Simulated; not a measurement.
# One shape, several levels: doublet GaSiH4OF+

Aim: a comparison of 6 runs (U-wB97X/cc-pVDZ, UB2PLYP/cc-pVDZ, UBHLYP/cc-pVDZ, UPBE/cc-pVDZ, USVWN5/cc-pVDZ, UCCSD/cc-pVDZ) of doublet GaSiH4OF+. 

The calculation is run with an electronic-structure code.

101 further runs of the same task are left out: 101 set aside as unsound or not needed. Runs told in other sessions of the task aren't counted.

**1. The system as given**

The species is GaSiH4OF+ (8 atoms), meant as a doublet with charge +1. SMILES of the parent species: `[OH][GaH][SiH2]F`. The coordinates come from a PBE0-D4/def2-TZVP relaxation. This is one conformer, not always the lowest. That shape belongs to the parent species and isn't relaxed for this state.

Bond lengths: O1–Ga2 1.790 Å, Ga2–Si3 2.420 Å, Si3–F4 1.613 Å, O1–H5 0.960 Å, Ga2–H6 1.562 Å, Si3–H7 1.488 Å, Si3–H8 1.488 Å. Angles: O1–Ga2–Si3 116.0°, Ga2–Si3–F4 107.9°, O1–Ga2–H6 113.5°, Si3–Ga2–H6 130.5°, Ga2–O1–H5 113.9°, Ga2–Si3–H7 113.0°, Ga2–Si3–H8 113.0°, F4–Si3–H7 107.4°, F4–Si3–H8 107.4°, H7–Si3–H8 107.8°.

**2. The energy at U-wB97X/cc-pVDZ (run 1)**

Input file molecule.yaml:

```yaml
basis:
  gaussian: {orbitals: cc-pVDZ}
crystal:
  periodic: [false, false, false]
  atoms:
    - {symbol: O, position_ang: [-2.152600, 0.668300, 0.454500]}
    - {symbol: Ga, position_ang: [-0.411400, 1.077100, 0.391700]}
    - {symbol: Si, position_ang: [1.066700, -0.691400, -0.347100]}
    - {symbol: F, position_ang: [0.165400, -1.990600, -0.663200]}
    - {symbol: H, position_ang: [-2.350300, -0.231700, 0.185400]}
    - {symbol: H, position_ang: [-0.099500, 2.542900, 0.831400]}
    - {symbol: H, position_ang: [2.066800, -1.082700, 0.683500]}
    - {symbol: H, position_ang: [1.806900, -0.348800, -1.592100]}
total_charge: 1
magnetization: {spin_polarized: true, initial_magnetization: 1}
hamiltonian: {xc: {name: wB97X}}
accuracy: high
output: {orbitals: {seedname: orbitals}}
```

Run with:

```
$ dft run molecule.yaml --threads 1 --pin off --max-ram 2610MiB --events-out events.jsonl --progress --plain --runs-dir runs
```

Standard output:

```text
Warning: RAYON_NUM_THREADS=1 ignored (pool sized by the plan → 1); use --threads N
Functional definition: wB97X
  name "wB97X"
  parameter omega = 0.3/bohr
  parameter cx = 0.157706
  parameter cx1 = 0.726479
  parameter cx2 = 1.04760
  parameter cx3 = -5.70635
  parameter cx4 = 13.2794
  parameter css1 = -4.33879
  parameter css2 = 18.2308
  parameter css3 = -31.7430
  parameter css4 = 17.2901
  parameter cos1 = 2.37031
  parameter cos2 = -11.3995
  parameter cos3 = 6.58405
  parameter cos4 = -3.78132
  exchange = spin_sum(e_x_unif_sr(omega)*poly(b97_u_x, 1 - cx, cx1, cx2, cx3, cx4)) + cx*exact_x_sr(omega)
      + exact_x_lr(omega)
  correlation = spin_sum(e_c_pw_same_spin*poly(b97_u_same, 1, css1, css2, css3, css4))
      + integral(e_c_pw_opposite_spin*poly(b97_u_opposite, 1, cos1, cos2, cos3, cos4))
2086 factors; integrals over basis functions are off by at most 4.4e-9 eV
397 factors; integrals over basis functions are off by at most 2.5e-9 eV
mean field evaluation 1: about -65060.7524 eV, gradient 6.3e1 eV
mean field evaluation 2: about -65005.9573 eV, gradient 1.2e2 eV
mean field evaluation 4: about -65075.3336 eV, gradient 1.0e1 eV
mean field evaluation 8: about -65075.7678 eV, gradient 3.6e-1 eV
mean field evaluation 16: about -65075.7749 eV, gradient 5.9e-3 eV
mean field evaluation 32: about -65075.7749 eV, gradient 2.2e-7 eV
mean field -65075.77486498 eV, -2391.4906163434 hartree, gradient 6.0e-8 eV, S^2 0.760455; 2 other end points of the search recorded, 0 dependent functions left out
reference -65075.77486143 eV, -2391.4906162129 hartree; 33, 32 occupied and 60, 61 virtual orbitals, 2086 factors
Total energy: -65075.77486143 eV, -2391.4906162129 hartree
```

Run time: 1.7 min. Hardware: 1 thread of Arm Neoverse V1, shared host; peak memory 1 GiB.

**3. The energy at UB2PLYP/cc-pVDZ (run 2)**

Input file input.yaml:

```yaml
crystal:
  periodic: [false, false, false]
  atoms:
    - {symbol: O, position_ang: [-2.152600, 0.668300, 0.454500]}
    - {symbol: Ga, position_ang: [-0.411400, 1.077100, 0.391700]}
    - {symbol: Si, position_ang: [1.066700, -0.691400, -0.347100]}
    - {symbol: F, position_ang: [0.165400, -1.990600, -0.663200]}
    - {symbol: H, position_ang: [-2.350300, -0.231700, 0.185400]}
    - {symbol: H, position_ang: [-0.099500, 2.542900, 0.831400]}
    - {symbol: H, position_ang: [2.066800, -1.082700, 0.683500]}
    - {symbol: H, position_ang: [1.806900, -0.348800, -1.592100]}
basis:
  gaussian:
    orbitals: cc-pVDZ
accuracy: high
output: {orbitals: {seedname: orbitals}}
correlation:
  frozen_orbitals: {F: 1, Ga: 9, H: 0, O: 1, Si: 5}
magnetization:
  spin_polarized: true
  initial_magnetization: 1
hamiltonian:
  xc: {name: B2PLYP}
total_charge: 1
```

Run with:

```
$ dft run input.yaml --threads 1 --pin off --max-ram 2610MiB --events-out events.jsonl --progress --plain --runs-dir runs
```

Standard output:

```text
Warning: RAYON_NUM_THREADS=1 ignored (pool sized by the plan → 1); use --threads N
Functional definition: B2PLYP
  name "B2PLYP"
  parameter a = 0.53
  parameter c = 0.27
  exchange = (1 - a)*b88_x + a*exact_x
  correlation = (1 - c)*lyp_c + c*(mp2_os + mp2_ss)
2086 factors; integrals over basis functions are off by at most 4.4e-9 eV
mean field evaluation 1: about -65039.3859 eV, gradient 5.9e1 eV
mean field evaluation 2: about -65039.4290 eV, gradient 5.9e1 eV
mean field evaluation 4: about -65050.4775 eV, gradient 2.1e1 eV
mean field evaluation 8: about -65052.4816 eV, gradient 8.1e-1 eV
mean field evaluation 16: about -65052.4995 eV, gradient 5.0e-3 eV
mean field evaluation 32: about -65052.4995 eV, gradient 2.7e-7 eV
mean field evaluation 64: about -65027.9214 eV, gradient 4.2e1 eV
mean field -65052.49948435 eV, -2390.6352618819 hartree, gradient 7.3e-8 eV, S^2 0.767456; 6 other end points of the search recorded, 0 dependent functions left out
16 core orbitals not correlated: weight in the atoms' cores, before any rotation towards them, 1.000 or more for the frozen orbitals, at most 0.000 for the correlated occupied ones
reference -65052.49951162 eV, -2390.6352628842 hartree; 17, 16 occupied and 60, 61 virtual orbitals, 2086 factors
second order -18.81044566 eV of doubles, -0.00000000 eV of singles
Total energy: -65057.57833195 eV, -2390.8219060888 hartree
```

It took 44 s on 1 thread of Arm Neoverse V1, shared host; peak memory 0.78 GiB.

Runs 3 to 4 aren't shown in full; the table further down has their settings and results.

**4. A single-point energy at USVWN5/cc-pVDZ (run 5)**

Input file job.yaml:

```yaml
crystal:
  periodic: [false, false, false]
  atoms:
    - {symbol: O, position_ang: [-2.152600, 0.668300, 0.454500]}
    - {symbol: Ga, position_ang: [-0.411400, 1.077100, 0.391700]}
    - {symbol: Si, position_ang: [1.066700, -0.691400, -0.347100]}
    - {symbol: F, position_ang: [0.165400, -1.990600, -0.663200]}
    - {symbol: H, position_ang: [-2.350300, -0.231700, 0.185400]}
    - {symbol: H, position_ang: [-0.099500, 2.542900, 0.831400]}
    - {symbol: H, position_ang: [2.066800, -1.082700, 0.683500]}
    - {symbol: H, position_ang: [1.806900, -0.348800, -1.592100]}
basis:
  gaussian:
    orbitals: cc-pVDZ
total_charge: 1
magnetization:
  spin_polarized: true
  initial_magnetization: 1
hamiltonian:
  xc: {name: SVWN5}
accuracy: high
output: {orbitals: {seedname: orbitals}}
```

Run with:

```
$ dft run job.yaml --threads 1 --pin off --max-ram 2610MiB --events-out events.jsonl --progress --plain --runs-dir runs
```

Standard output:

```text
Warning: RAYON_NUM_THREADS=1 ignored (pool sized by the plan → 1); use --threads N
Functional definition: SVWN5
  name "SVWN5"
  exchange = slater_x
  correlation = vwn5_c
2086 factors; integrals over basis functions are off by at most 4.4e-9 eV
mean field evaluation 1: about -64909.6545 eV, gradient 7.4e1 eV
mean field evaluation 2: about -64641.1209 eV, gradient 2.2e2 eV
mean field evaluation 4: about -64922.0735 eV, gradient 3.0e1 eV
mean field evaluation 8: about -64929.8456 eV, gradient 5.0e-1 eV
mean field evaluation 16: about -64929.8439 eV, gradient 2.1e-3 eV
mean field evaluation 32: about -64929.5942 eV, gradient 2.9e0 eV
mean field -64929.84388194 eV, -2386.1277516323 hartree, gradient 9.0e-8 eV, S^2 0.751387; 5 other end points of the search recorded, 0 dependent functions left out
reference -64929.84388595 eV, -2386.1277517796 hartree; 33, 32 occupied and 60, 61 virtual orbitals, 2086 factors
Total energy: -64929.84388595 eV, -2386.1277517796 hartree
```

Wall time 11 s (1 thread of Arm Neoverse V1, shared host); peak memory 0.28 GiB.

**5. A single-point energy at UCCSD/cc-pVDZ (run 6)**

Edit molecule.yaml of step 2 so:

```diff
@@ -13,6 +13,6 @@
     - {symbol: H, position_ang: [1.806900, -0.348800, -1.592100]}
+correlation: {method: ccsd, frozen_orbitals: {F: 1, Ga: 9, H: 0, O: 1, Si: 5}}
+accuracy: high
 total_charge: 1
 magnetization: {spin_polarized: true, initial_magnetization: 1}
-hamiltonian: {xc: {name: wB97X}}
-accuracy: high
-output: {orbitals: {seedname: orbitals}}
+scf: {omitted_lower_state_checks: [cluster_reference, increment]}
```

Run with:

```
$ dft run molecule.yaml --threads 1 --pin off --max-ram 2610MiB --events-out events.jsonl --progress --plain --runs-dir runs
```

Standard output:

```text
Warning: RAYON_NUM_THREADS=1 ignored (pool sized by the plan → 1); use --threads N
Functional definition: HF
  name "HF"
  exchange = exact_x
  correlation = 0
these checks for a lower state are left out or cut short: cluster_reference, increment
2086 factors; integrals over basis functions are off by at most 4.4e-9 eV
mean field evaluation 1: about -64984.6097 eV, gradient 4.9e1 eV
mean field evaluation 2: about -64984.6709 eV, gradient 4.8e1 eV
mean field evaluation 4: about -64994.2027 eV, gradient 5.2e0 eV
mean field evaluation 8: about -64994.4257 eV, gradient 7.0e-1 eV
mean field evaluation 16: about -64994.4427 eV, gradient 2.7e-5 eV
mean field evaluation 32: about -64994.4020 eV, gradient 6.6e-2 eV
mean field evaluation 64: about -64994.4003 eV, gradient 8.7e-2 eV
mean field -64994.44268023 eV, -2388.5017136829 hartree, gradient 2.6e-8 eV, S^2 0.781585; 4 other end points of the search recorded, 0 dependent functions left out
16 core orbitals not correlated: weight in the atoms' cores, before any rotation towards them, 1.000 or more for the frozen orbitals, at most 0.000 for the correlated occupied ones
reference -64994.44268023 eV, -2388.5017136829 hartree; 17, 16 occupied and 60, 61 virtual orbitals, 2086 factors
second order -15.01883804 eV of doubles, -0.00000000 eV of singles
cycle   1  -15.19868972 eV  change   -1.8e-1 eV  update   1.4e-1
cycle   2  -15.70570702 eV  change   -5.1e-1 eV  update   5.1e-2
cycle   3  -15.91511571 eV  change   -2.1e-1 eV  update   3.6e-2
cycle   4  -15.92277718 eV  change   -7.7e-3 eV  update   1.2e-2
cycle   5  -15.91350266 eV  change    9.3e-3 eV  update   7.2e-3
cycle   6  -15.91505830 eV  change   -1.6e-3 eV  update   3.4e-3
cycle   7  -15.91594622 eV  change   -8.9e-4 eV  update   2.1e-3
cycle   8  -15.91564767 eV  change    3.0e-4 eV  update   1.3e-3
cycle   9  -15.91598867 eV  change   -3.4e-4 eV  update   7.4e-4
cycle  10  -15.91597862 eV  change    1.0e-5 eV  update   3.2e-4
cycle  11  -15.91583636 eV  change    1.4e-4 eV  update   1.7e-4
cycle  12  -15.91595465 eV  change   -1.2e-4 eV  update   8.0e-5
cycle  13  -15.91596207 eV  change   -7.4e-6 eV  update   3.3e-5
cycle  14  -15.91600177 eV  change   -4.0e-5 eV  update   1.6e-5
cycle  15  -15.91600861 eV  change   -6.8e-6 eV  update   5.8e-6
cycle  16  -15.91600931 eV  change   -7.0e-7 eV  update   2.9e-6
cycle  17  -15.91600876 eV  change    5.4e-7 eV  update   1.8e-6
cycle  18  -15.91600883 eV  change   -7.1e-8 eV  update   8.2e-7
cycle  19  -15.91600942 eV  change   -5.8e-7 eV  update   5.1e-7
cycle  20  -15.91600968 eV  change   -2.6e-7 eV  update   2.9e-7
cycle  21  -15.91600965 eV  change    2.6e-8 eV  update   1.6e-7
cycle  22  -15.91600963 eV  change    2.8e-8 eV  update   9.5e-8
cycle  23  -15.91600957 eV  change    5.3e-8 eV  update   6.1e-8
cycle  24  -15.91600957 eV  change    9.0e-9 eV  update   4.8e-8
cycle  25  -15.91600963 eV  change   -6.4e-8 eV  update   9.7e-8
cycle  26  -15.91600964 eV  change   -7.0e-9 eV  update   3.9e-8
cycle  27  -15.91600964 eV  change   -3.6e-9 eV  update   2.7e-8
cycle  28  -15.91600965 eV  change   -1.2e-8 eV  update   2.2e-8
cycle  29  -15.91600965 eV  change   -2.0e-9 eV  update   1.4e-8
cycle  30  -15.91600966 eV  change   -1.9e-9 eV  update   6.8e-9
cycle  31  -15.91600965 eV  change    4.0e-9 eV  update   3.0e-9
cycle  32  -15.91600965 eV  change    1.2e-9 eV  update   1.4e-9
Total energy: -65010.35868988 eV, -2389.0866162493 hartree
Checks for a lower state left out: cluster_reference, increment
```

It took 2.1 min on 1 thread of Arm Neoverse V1, shared host; peak memory 1 GiB.

**6. All runs side by side**

```csv
run,level,frozen core orbitals,energy (Eh),HOMO energy (eV),LUMO energy (eV),⟨S²⟩,wall time
1,U-wB97X/cc-pVDZ,–,-2391.490616,-16.91,-9.97,0.760,1.7 min
2,UB2PLYP/cc-pVDZ,16,-2390.821906,-15.83,-10.80,0.767,44 s
3,UBHLYP/cc-pVDZ,–,-2391.389649,-15.92,-11.15,0.766,30 s
4,UPBE/cc-pVDZ,–,-2390.884652,-13.14,-12.36,0.752,22 s
5,USVWN5/cc-pVDZ,–,-2386.127752,-13.16,-12.54,0.751,11 s
6,UCCSD/cc-pVDZ,16,-2389.086616,–,–,0.782,2.1 min
```

**7. What came out**

```
                                           quantity           value
                                run 6: total energy  -2389.08662 Eh
run 6: correlation energy (16 core orbitals frozen)      -584.9 mEh
           run 6: ⟨S²⟩ of the reference determinant           0.782
                               run 6: T1 diagnostic           0.022
```

Totals of different functionals can't be ranked against each other. All runs together took 5.6 min, the longest 2.1 min.
